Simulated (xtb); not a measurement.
**One shape, several levels: doublet ICl2**

We compute a comparison of 3 runs (GFN0-xTB, GFN1-xTB, GFN2-xTB) of doublet ICl2. 

The calculation is run with xtb 6.7.1.

3 further runs of the same task are left out: 3 set aside as unsound or not needed.

### Step 1. Starting point

ICl2: 3 atoms, total charge 0, spin state doublet. SMILES of the parent species: `Cl[I-]Cl`. Geometry: relaxed at GFN2-xTB. That shape belongs to the parent species and isn't relaxed for this state.

Bond lengths: I1–Cl2 2.602 Å, I1–Cl3 2.601 Å. Angles: Cl2–I1–Cl3 180.0°.

### Step 2. Energy and forces at GFN0-xTB (run 1)

The input, .CHRG:

```
0
```

The input, .UHF:

```
1
```

The input, in.coord:

```
$coord angs
    -0.0001800    -0.0001000    -0.0003100  I
    -0.0187500    -0.0238100     2.6012900  Cl
     0.0189300     0.0239100    -2.6009800  Cl
$end
```

Run with:

```sh
$ xtb --grad --gfn 0 --parallel 1 -- in.coord | tee out.txt
```

Standard output:

```text
* xtb version 6.7.1
[...]
          :  # basis functions                  30          :
[...]
          :  # electrons                        21          :
[...]
 Zeroth order Hamiltonian       ...        0 min,  0.000 sec ( 18.498%)
[...]
         ::                     SUMMARY                     ::
         :::::::::::::::::::::::::::::::::::::::::::::::::::::
         :: total energy             -12.070638260791 Eh    ::
         :: gradient norm              0.040413361352 Eh/a0 ::
         :: HOMO-LUMO gap              3.469006756499 eV    ::
         ::.................................................::
         :: H0 energy                -12.070662746933 Eh    ::
         :: repulsion energy           0.000930772245 Eh    ::
         :: electrostat energy        -0.000223182138 Eh    ::
         :: -> Gsolv                   0.000000000000 Eh    ::
         ::    -> Gsasa                0.000000000000 Eh    ::
         ::    -> Gshift               0.000000000000 Eh    ::
         :: dispersion energy         -0.000683103966 Eh    ::
         :: short-range corr.          0.000000000000 Eh    ::
         :: add. restraining           0.000000000000 Eh    ::
         :: total charge              -0.000000000000 e     ::
         :::::::::::::::::::::::::::::::::::::::::::::::::::::
[...]
        11        1.5000           -0.4145645             -11.2809 (HOMO)
        12                         -0.2870808              -7.8119 (LUMO)
[...]
          | TOTAL ENERGY              -12.070638260791 Eh   |
          | GRADIENT NORM               0.040413361352 Eh/α |
          | HOMO-LUMO GAP               3.469006756499 eV   |
           -------------------------------------------------
[...]
```

Standard error:

```text
normal termination of xtb
```

Wall time 0.034 s (1 thread of Intel Xeon Platinum 8259CL at 2.50GHz (Skylake/Cascade Lake), shared host).

### Step 3. Energy and gradient at GFN1-xTB (run 2)

.CHRG is that of step 2.

.UHF is that of step 2.

in.coord is that of step 2.

Run with:

```sh
$ xtb in.coord --grad --json --gfn 1 > xtb.out
```

Standard output:

```text
* xtb version 6.7.1
[...]
          :  # basis functions                  30          :
[...]
          :  # electrons                        21          :
[...]
          :  Hamiltonian                  GFN1-xTB          :
[...]
          :  net charge                          0          :
          :  unpaired electrons                  1          :
[...]
   *** convergence criteria satisfied after 9 iterations ***
[...]
         ::                     SUMMARY                     ::
         :::::::::::::::::::::::::::::::::::::::::::::::::::::
         :: total energy             -12.418323684403 Eh    ::
         :: gradient norm              0.050628276943 Eh/a0 ::
         :: HOMO-LUMO gap              3.930857706607 eV    ::
         ::.................................................::
         :: SCC energy               -12.418540603851 Eh    ::
         :: -> electrostatic           0.005648925280 Eh    ::
         :: repulsion energy           0.001257846066 Eh    ::
         :: dispersion energy         -0.001040926618 Eh    ::
         :: halogen bond corr.         0.000000000000 Eh    ::
         :: add. restraining           0.000000000000 Eh    ::
         :: total charge               0.000000000036 e     ::
         :::::::::::::::::::::::::::::::::::::::::::::::::::::
[...]
        11        1.5000           -0.4501840             -12.2501 (HOMO)
        12                         -0.3057277              -8.3193 (LUMO)
[...]
          | TOTAL ENERGY              -12.418323684403 Eh   |
          | GRADIENT NORM               0.050628276943 Eh/α |
          | HOMO-LUMO GAP               3.930857706607 eV   |
           -------------------------------------------------
[...]
```

Standard error:

```text
normal termination of xtb
```

It took 0.034 s on 1 thread of Intel Xeon Platinum 8259CL at 2.50GHz (Skylake/Cascade Lake), shared host.

### Step 4. Energy and forces at GFN2-xTB (run 3)

The input, mol.xyz:

```xyz
3

I     -0.00018    -0.00010    -0.00031
Cl    -0.01875    -0.02381     2.60129
Cl     0.01893     0.02391    -2.60098
```

Run with:

```sh
$ xtb mol.xyz --json --uhf 1 --grad -P 1 > run.log
```

Standard output:

```text
* xtb version 6.7.1
[...]
          :  # basis functions                  30          :
[...]
          :  # electrons                        21          :
[...]
          :  Hamiltonian                  GFN2-xTB          :
[...]
          :  net charge                          0          :
          :  unpaired electrons                  1          :
[...]
   *** convergence criteria satisfied after 12 iterations ***
[...]
         ::                     SUMMARY                     ::
         :::::::::::::::::::::::::::::::::::::::::::::::::::::
         :: total energy             -12.868457991661 Eh    ::
         :: gradient norm              0.019763498699 Eh/a0 ::
         :: HOMO-LUMO gap              3.262553577723 eV    ::
         ::.................................................::
         :: SCC energy               -12.868907632214 Eh    ::
         :: -> isotropic ES            0.001624371721 Eh    ::
         :: -> anisotropic ES         -0.000055654842 Eh    ::
         :: -> anisotropic XC          0.000258845212 Eh    ::
         :: -> dispersion             -0.002196790835 Eh    ::
         :: repulsion energy           0.000449640553 Eh    ::
         :: add. restraining           0.000000000000 Eh    ::
         :: total charge              -0.000000000007 e     ::
         :::::::::::::::::::::::::::::::::::::::::::::::::::::
[...]
        11        1.5016           -0.4401940             -11.9783 (HOMO)
        12                         -0.3202973              -8.7157 (LUMO)
[...]
          | TOTAL ENERGY              -12.868457991661 Eh   |
          | GRADIENT NORM               0.019763498699 Eh/α |
          | HOMO-LUMO GAP               3.262553577723 eV   |
           -------------------------------------------------
[...]
```

Standard error:

```text
normal termination of xtb
```

Run time: 0.038 s. Hardware: 1 thread of Intel Xeon Platinum 8259CL at 2.50GHz (Skylake/Cascade Lake), shared host.

### Step 5. All runs side by side

| run | level | energy (Eh) | dipole moment (D) | HOMO energy (eV) | LUMO energy (eV) | wall time |
| --- | --- | --- | --- | --- | --- | --- |
| 1 | GFN0-xTB | -12.070638 | 0.02 | -11.28 | -7.81 | 0.034 s |
| 2 | GFN1-xTB | -12.418324 | 0.00 | -12.25 | -8.32 | 0.034 s |
| 3 | GFN2-xTB | -12.868458 | 0.01 | -11.98 | -8.72 | 0.038 s |

### Step 6. Summary of results

| quantity | value |
| --- | --- |
| run 3: total energy | -12.86846 Eh |
| run 3: dipole moment | 0.01 D |
| run 3: HOMO energy (partly filled) | -11.98 eV |
| run 3: LUMO energy | -8.72 eV |
| run 3: dispersion energy | -5.77 kJ/mol |
| run 3: largest force on an atom | 0.719 eV/Å |
| run 3: mean polarisability (D4 model) | 63.6 bohr³ |

Force-field and semi-empirical energies have zeros of their own, so their totals don't compare. All runs together took 0.11 s, the longest 0.038 s.
